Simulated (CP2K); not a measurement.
# C5H10Br2 (SMILES CC(Br)C(C)(C)Br): GFN2-xTB, part 2 of 2

CP2K 2026.2. The steps go on from the part before.

**3. The doublet anion**

Input file molecule.pdb:

```
HETATM    1 C    MOL A   1      -1.713  -0.251   1.140  1.00  0.00           C
HETATM    2 C    MOL A   1      -0.201  -0.261   1.008  1.00  0.00           C
HETATM    3 Br   MOL A   1       0.500   1.313   1.992  1.00  0.00          BR
HETATM    4 C    MOL A   1       0.345  -0.242  -0.418  1.00  0.00           C
HETATM    5 C    MOL A   1       1.865  -0.268  -0.449  1.00  0.00           C
HETATM    6 C    MOL A   1      -0.208   0.882  -1.274  1.00  0.00           C
HETATM    7 Br   MOL A   1      -0.257  -1.981  -1.233  1.00  0.00          BR
HETATM    8 H    MOL A   1      -1.990  -0.325   2.190  1.00  0.00           H
HETATM    9 H    MOL A   1      -2.138   0.667   0.742  1.00  0.00           H
HETATM   10 H    MOL A   1      -2.144  -1.100   0.613  1.00  0.00           H
HETATM   11 H    MOL A   1       0.218  -1.119   1.540  1.00  0.00           H
HETATM   12 H    MOL A   1       2.265   0.680  -0.092  1.00  0.00           H
HETATM   13 H    MOL A   1       2.256  -1.068   0.178  1.00  0.00           H
HETATM   14 H    MOL A   1       2.220  -0.425  -1.465  1.00  0.00           H
HETATM   15 H    MOL A   1       0.237   0.848  -2.267  1.00  0.00           H
HETATM   16 H    MOL A   1      -1.288   0.807  -1.385  1.00  0.00           H
HETATM   17 H    MOL A   1       0.035   1.842  -0.822  1.00  0.00           H
END
```

Input file gas.inp:

```
&GLOBAL
    PROJECT gas
    RUN_TYPE ENERGY
    PRINT_LEVEL MEDIUM
&END GLOBAL

&FORCE_EVAL
    METHOD QS
    &DFT
        CHARGE -1
        MULTIPLICITY 2
        UKS T
        ! Quickstep
        &QS
            METHOD XTB
            EPS_DEFAULT 1.0E-10
            &XTB
                GFN_TYPE TBLITE
                &TBLITE
                    METHOD GFN2
                &END TBLITE
                CHECK_ATOMIC_CHARGES F
            &END XTB
        &END QS
        ! cluster boundary conditions
        &POISSON
            PERIODIC NONE
            POISSON_SOLVER ANALYTIC
        &END POISSON
        ! self-consistent field
        &SCF
            SCF_GUESS ATOMIC
            EPS_SCF 1.0E-06
            MAX_SCF 150
            ADDED_MOS 8
            &DIAGONALIZATION
                ALGORITHM STANDARD
            &END DIAGONALIZATION
            &MIXING
                METHOD DIRECT_P_MIXING
                ALPHA 0.4
            &END MIXING
            &SMEAR ON
                METHOD FERMI_DIRAC
                ELECTRONIC_TEMPERATURE [K] 300
            &END SMEAR
        &END SCF
        &PRINT
            &MOMENTS
                PERIODIC F
                REFERENCE COM
                MAX_MOMENT 1
            &END MOMENTS
            &MO ON
                ENERGIES T
                OCCUPATION_NUMBERS T
                NDIGITS 6
                &EACH
                    QS_SCF 0
                &END EACH
                ADD_LAST NUMERIC
            &END MO
            &HIRSHFELD OFF
            &END HIRSHFELD
        &END PRINT
    &END DFT
    &SUBSYS
        &CELL
            ABC [angstrom] 16.4 15.8 16.5
            PERIODIC NONE
        &END CELL
        &TOPOLOGY
            COORD_FILE_NAME molecule.pdb
            COORD_FILE_FORMAT PDB
            CONN_FILE_FORMAT OFF
            &CENTER_COORDINATES
            &END CENTER_COORDINATES
        &END TOPOLOGY
    &END SUBSYS
&END FORCE_EVAL
```

Started as:

```
$ OMP_NUM_THREADS=1 cp2k.psmp -i gas.inp > gas.out 2>&1
```

What it wrote:

```text
CP2K| version string:                                       CP2K version 2026.2
 CP2K| Input file name                                                   gas.inp

 GLOBAL| Basis set file name                                           BASIS_SET
 GLOBAL| Potential file name                                           POTENTIAL
 GLOBAL| Coordinate file name                                       molecule.pdb
 GLOBAL| Method name                                                        CP2K
 GLOBAL| Project name                                                        gas
 GLOBAL| Run type                                                         ENERGY
 GLOBAL| FFT library                                                       FFTW3
 GLOBAL| Diagonalization library                                       ScaLAPACK
 GLOBAL| Global print level                                               MEDIUM
 GLOBAL| Total number of message passing processes                             1
 GLOBAL| Number of threads for this process                                    1
 GLOBAL| CPU model name                                 Intel(R) Xeon(R) 6975P-C

 CELL| Volume [angstrom^3]:                                          4275.480000
 CELL| Vector a [angstrom]:      16.400     0.000     0.000   |a| =    16.400000
 CELL| Vector b [angstrom]:       0.000    15.800     0.000   |b| =    15.800000
 CELL| Vector c [angstrom]:       0.000     0.000    16.500   |c| =    16.500000
 CELL| Angle (b,c), alpha [degree]:                                    90.000000
 CELL| Angle (a,c), beta  [degree]:                                    90.000000
 CELL| Angle (a,b), gamma [degree]:                                    90.000000
 CELL| Numerically orthorhombic:                                             YES
 CELL| Periodicity                                                          NONE

                  #####   #####        #     #   #     #       #
                 #     # #     #      #    ##### #     #   # #####  ####
                 #     # #           #       #   ###   #       #   #    #
                 #     #  #####     #        #   #  #  #   #   #   ######
                 #   # #       #   #         #   #   # #   #   #   #
                 #    #  #     #  #          #   #  #  # # #   #    #   #
                  #### #  #####  #           #   ###   ##  #   #     ###

                                   GFN2-xTB
                                 Version 0.0

 xTB| Parameter file                                             xTB1_parameters
 xTB| Basis expansion STO-NG                                                   6
 xTB| Basis expansion STO-NG for Hydrogen                                      4
 xTB| Repulsive pair potential accuracy                               0.1000E-09
 xTB| Repulsive enhancement factor                                      0.000000
 xTB| Halogen interaction potential                                            T
 xTB| Halogen interaction potential cutoff radius                         20.000
 xTB| Nonbonded interactions                                                   F
 xTB| vdW potential type:                                              DFTD3(BJ)
 xTB| D3 Dispersion: Parameter                                         dftd3.dat
 xTB| Huckel constants ks kp kd                        1.850     2.250     2.000
 xTB| Huckel constants ksp k2sh                                  2.080     2.850
 xTB| Mataga-Nishimoto exponent                                            2.000
 xTB| Repulsion potential exponent                                         1.500
 xTB| Coordination number scaling kcn(s) kcn(p) kc     0.006    -0.003    -0.005
 xTB| Electronegativity scaling                                           -0.007
 xTB| Halogen potential scaling kxr kx2                          1.300     0.440
 xTB| SCC mixer:                                                       AUTO
 xTB| tblite accuracy:                                                 1.000E+00
 xTB| tblite SCC mixer damping:                                            0.400
 xTB| tblite SCC mixer iterations:                                           250
 xTB| tblite SCC mixer memory:                                               250
 xTB| tblite SCC mixer solver:                                         GVD
 xTB| tblite SCC mixer omega0:                                         1.000E-02
 xTB| tblite SCC mixer min weight:                                     1.000E+00
 xTB| tblite SCC mixer max weight:                                     1.000E+05
 xTB| tblite SCC mixer weight factor:                                  1.000E-02

 ATOMIC KIND INFORMATION

  1. Atomic kind: C                                     Number of atoms:       5

     Orbital Basis Set                                                 C _STO-4G

       Number of orbital shell sets:                                           2
       Number of orbital shells:                                               2
       Number of primitive Cartesian functions:                                8
       Number of Cartesian basis functions:                                    4
       Number of spherical basis functions:                                    4
       Norm type:                                                              3

     AE Potential information for                                         Carbon
       Gaussian exponent of the core charge distribution:               3.373250
       Electronic configuration (s p d ...):                       2   2   0   0

  2. Atomic kind: BR                                    Number of atoms:       2

     Orbital Basis Set                                                 BR_STO-4G

       Number of orbital shell sets:                                           3
       Number of orbital shells:                                               3
       Number of primitive Cartesian functions:                               11
       Number of Cartesian basis functions:                                   10
       Number of spherical basis functions:                                    9
       Norm type:                                                              3

     AE Potential information for                                        Bromine
       Gaussian exponent of the core charge distribution:               1.538935
       Electronic configuration (s p d ...):                       2   5   0   0

  3. Atomic kind: H                                     Number of atoms:      10

     Orbital Basis Set                                                 H _STO-3G

       Number of orbital shell sets:                                           1
       Number of orbital shells:                                               1
       Number of primitive Cartesian functions:                                3
       Number of Cartesian basis functions:                                    1
       Number of spherical basis functions:                                    1
       Norm type:                                                              3

     AE Potential information for                                       Hydrogen
       Gaussian exponent of the core charge distribution:              12.500000
       Electronic configuration (s p d ...):                       1   0   0   0

 MOLECULE KIND INFORMATION

 All atoms are their own molecule, skipping detailed information

 TOTAL NUMBERS AND MAXIMUM NUMBERS

  Total number of            - Atomic kinds:                                   3
                             - Atoms:                                         17
                             - Shell sets:                                    26
                             - Shells:                                        26
                             - Primitive Cartesian functions:                 92
                             - Cartesian basis functions:                     50
                             - Spherical basis functions:                     48

  Maximum angular momentum of the orbital basis functions:                     2

 MODULE QUICKSTEP: ATOMIC COORDINATES IN ANGSTROM

   Atom Kind Element         X             Y             Z       Z(eff)     Mass
      1    1 C     6      6.426500      7.718500      9.428500   4.0000  12.0107
      2    1 C     6      7.938500      7.708500      9.296500   4.0000  12.0107
      3    2 BR   35      8.639500      9.282500     10.280500   7.0000  79.9040
[... 13 lines of this table left out ...]
     17    3 H     1      8.174500      9.811500      7.466500   1.0000   1.0079

 SCF PARAMETERS         Density guess:                                    ATOMIC
                        --------------------------------------------------------
                        max_scf:                                             150
                        max_scf_history:                                       0
                        max_diis:                                              4
                        --------------------------------------------------------
                        eps_scf:                                        1.00E-06
                        eps_scf_history:                                0.00E+00
                        eps_diis:                                       1.00E-01
                        eps_eigval:                                     1.00E-05
                        --------------------------------------------------------
                        level_shift [a.u.]:                             0.000000
                        added MOs                                        25    8
                        --------------------------------------------------------
                        Mixing method:                           DIRECT_P_MIXING
                        --------------------------------------------------------
                        Smear method:                                FERMI_DIRAC
                        Electronic temperature [K]:                        300.0
                        Electronic temperature [a.u.]:                  9.50E-04
                        Accuracy threshold:                             1.00E-10
                        --------------------------------------------------------
                        No outer SCF

 PW_GRID| Information for grid number                                          1
 PW_GRID| Cutoff [a.u.]                                                      1.0
 PW_GRID| spherical cutoff:                                                   NO
 PW_GRID|   Bounds   1             -7       7                Points:          15
 PW_GRID|   Bounds   2             -7       7                Points:          15
 PW_GRID|   Bounds   3             -7       7                Points:          15
 PW_GRID| Volume element (a.u.^3)   8.549         Volume (a.u.^3)     28852.3695
 PW_GRID| Grid span                                                    FULLSPACE

 POISSON| Solver                                                        ANALYTIC
 POISSON| Periodicity                                                       NONE

 Extrapolation method: initial_guess

 Spin 1

 Number of electrons:                                                         23
 Number of occupied orbitals:                                                 23
 Number of molecular orbitals:                                                48

 Spin 2

 Number of electrons:                                                         22
 Number of occupied orbitals:                                                 22
 Number of molecular orbitals:                                                30

 Number of orbital functions:                                                 48
 Number of independent orbital functions:                                     48

 SCF WAVEFUNCTION OPTIMIZATION

  Step     Update method      Time    Convergence         Total energy    Change
  ------------------------------------------------------------------------------
     1 TBLite/Diag 0.40E+00    0.0     0.13597822       -24.0947475297 -2.41E+01
     2 TBLite/Diag 0.40E+00    0.0     0.09005586       -24.1387409449 -4.40E-02
     3 TBLite/Diag 0.40E+00    0.0     0.04891589       -24.1493453266 -1.06E-02
     4 TBLite/Diag 0.40E+00    0.0     0.03501168       -24.1503755697 -1.03E-03
     5 TBLite/Diag 0.40E+00    0.0     0.05429516       -24.1497643524  6.11E-04
     6 TBLite/Diag 0.40E+00    0.0     0.03725201       -24.1531699845 -3.41E-03
     7 TBLite/Diag 0.40E+00    0.0     0.00538503       -24.1532644035 -9.44E-05
     8 TBLite/Diag 0.40E+00    0.0     0.00067552       -24.1532766163 -1.22E-05
     9 TBLite/Diag 0.40E+00    0.0     0.00033740       -24.1532781764 -1.56E-06
    10 TBLite/Diag 0.40E+00    0.0     0.00028447       -24.1532786185 -4.42E-07
    11 TBLite/Diag 0.40E+00    0.0     0.00006510       -24.1532786505 -3.20E-08
    12 TBLite/Diag 0.40E+00    0.0     0.00004577       -24.1532786571 -6.57E-09
    13 TBLite/Diag 0.40E+00    0.0     0.00000311       -24.1532786574 -3.17E-10
    14 TBLite/Diag 0.40E+00    0.0     0.00000386       -24.1532786576 -2.46E-10
    15 TBLite/Diag 0.40E+00    0.0     0.00000199       -24.1532786577 -8.13E-11
    16 TBLite/Diag 0.40E+00    0.0     0.00000114       -24.1532786577 -2.87E-11
    17 TBLite/Diag 0.40E+00    0.0     0.00000095       -24.1532786577 -7.41E-12

  *** SCF run converged in    17 steps ***

  Core Hamiltonian energy:                                    -24.44849953524671
  Repulsive potential energy:                                   0.23432297175448
  Electrostatic energy:                                         0.07978284509655
  Self-consistent dispersion energy:                           -0.01661529228404
  Non-self consistent dispersion energy:                        0.00005633247484
  Correction for halogen bonding:                               0.00000000000000
  Electronic entropic energy:                                  -0.00012015209486
  Fermi energy:                                                -0.06878982332134

  Total energy:                                               -24.15327865774581
  Total energy (extrapolated to T->0):                        -24.15321858169838

 MULLIKEN POPULATION ANALYSIS

 # Atom  Element  Kind  Atomic population (alpha,beta)   Net charge  Spin moment
      1   C          1           2.021143     2.033744    -0.054887    -0.012601
      2   C          1           2.069512     1.881928     0.048561     0.187584
      4   C          1           2.087332     1.863912     0.048756     0.223420
[... 13 lines of this table left out ...]
     17   H          3           0.499862     0.493449     0.006688     0.006413
 # Total charge and spin        22.988399    22.011601    -1.000000

 TB_DIPOLE| Dipole type                                             non-periodic
 TB_DIPOLE| Ref. Point [Bohr]      15.54695912      14.61437859      16.15574133
 TB_DIPOLE| Moment [a.u.]          -0.05717728       0.22970673      -0.06092365
 TB_DIPOLE| Moment [Debye]         -0.14533014       0.58385622      -0.15485246
 TB_DIPOLE| Derivative [a.u.]       0.00000000       0.00000000       0.00000000

 MO| ALPHA EIGENVALUES AND OCCUPATION NUMBERS
 MO|
 MO|  Index      Eigenvalue [a.u.]        Eigenvalue [eV]             Occupation
 MO|      1              -0.673022             -18.313863               1.000000
 MO|      2              -0.666378             -18.133057               1.000000
 MO|      3              -0.493414             -13.426479               1.000000
[... 44 lines of this table left out ...]
 MO|     48               0.562828              15.315324               0.000000
 MO| Sum:                                                              22.988399
 MO| E(Fermi):           -0.068790 a.u.         -1.871866 eV

 MO| BETA EIGENVALUES AND OCCUPATION NUMBERS
 MO|
 MO|  Index      Eigenvalue [a.u.]        Eigenvalue [eV]             Occupation
 MO|      1              -0.666393             -18.133485               1.000000
 MO|      2              -0.658541             -17.919814               1.000000
 MO|      3              -0.489221             -13.312368               1.000000
[... 26 lines of this table left out ...]
 MO|     30               0.227239               6.183494               0.000000
 MO| Sum:                                                              22.011601
 MO| E(Fermi):           -0.068790 a.u.         -1.871866 eV

 ENERGY| Total FORCE_EVAL ( QS ) energy [hartree]            -24.153278657745808

 MEMORY| Estimated peak process memory [MiB]                                 190

 -------------------------------------------------------------------------------
 ----                             MULTIGRID INFO                            ----
 -------------------------------------------------------------------------------
 total grid count     :           506              cutoff [a.u.]            1.00

 -------------------------------------------------------------------------------
 -                                                                             -
 -                                T I M I N G                                  -
 -                                                                             -
 -------------------------------------------------------------------------------
 SUBROUTINE                       CALLS  ASD         SELF TIME        TOTAL TIME
                                MAXIMUM       AVERAGE  MAXIMUM  AVERAGE  MAXIMUM
 CP2K                                 1  1.0    0.003    0.003    0.086    0.086
 qs_energies                          1  2.0    0.000    0.000    0.078    0.078
 scf_env_do_scf                       1  3.0    0.000    0.000    0.072    0.072
 scf_env_do_scf_inner_loop           17  4.0    0.009    0.009    0.072    0.072
 qs_scf_new_mos                      17  5.0    0.000    0.000    0.047    0.047
 calculate_dm_sparse                 36  6.0    0.000    0.000    0.021    0.021
 cp_dbcsr_plus_fm_fm_t               36  7.0    0.000    0.000    0.021    0.021
 dbcsr_multiply_generic              36  8.0    0.001    0.001    0.016    0.016
 qs_ks_update_qs_env                 17  5.0    0.000    0.000    0.014    0.014
 rebuild_ks_matrix                   17  6.0    0.000    0.000    0.013    0.013
 build_tblite_ks_matrix              17  7.0    0.013    0.013    0.013    0.013
 eigensolver                         35  6.0    0.001    0.001    0.012    0.012
 copy_dbcsr_to_fm                    68  6.4    0.000    0.000    0.011    0.011
 dbcsr_complete_redistribute        139  8.2    0.006    0.006    0.010    0.010
 cp_fm_syevd                         35  7.0    0.000    0.000    0.009    0.009
 -------------------------------------------------------------------------------

 -------------------------------------------------------------------------------
```

Wall time 1.1 s (1 thread of Intel Xeon 6975P-C (Granite Rapids), shared host); peak memory 0.19 GiB.

**4. Outcome**

The summary covers parts 1 to 2.

At GFN2-xTB:

| quantity | value |
| --- | --- |
| singlet C5H10Br2: total energy | -23.98836 Eh |
| singlet C5H10Br2: dipole moment (from atomic charges alone) | 0.83 D |
| singlet C5H10Br2: HOMO energy | -11.21 eV |
| singlet C5H10Br2: LUMO energy | -6.98 eV |
| singlet C5H10Br2: HOMO–LUMO gap | 4.23 eV |
| doublet anion: total energy | -24.15328 Eh |
| doublet anion: HOMO energy (highest over α and β) | -1.99 eV |
| doublet anion: LUMO energy (lowest over α and β) | -1.76 eV |
| vertical electron affinity (to the doublet anion) | 4.488 eV |

At fixed nuclei the extra electron is bound by 4.49 eV (433 kJ/mol). A minimal valence basis can't be trusted even for the sign of an electron affinity. xTB total energies overstate such differences by several eV unless an empirical shift is taken off; none is applied here. The dipole (singlet C5H10Br2) comes from point charges on the atoms alone, without atomic dipoles, so it is partial.
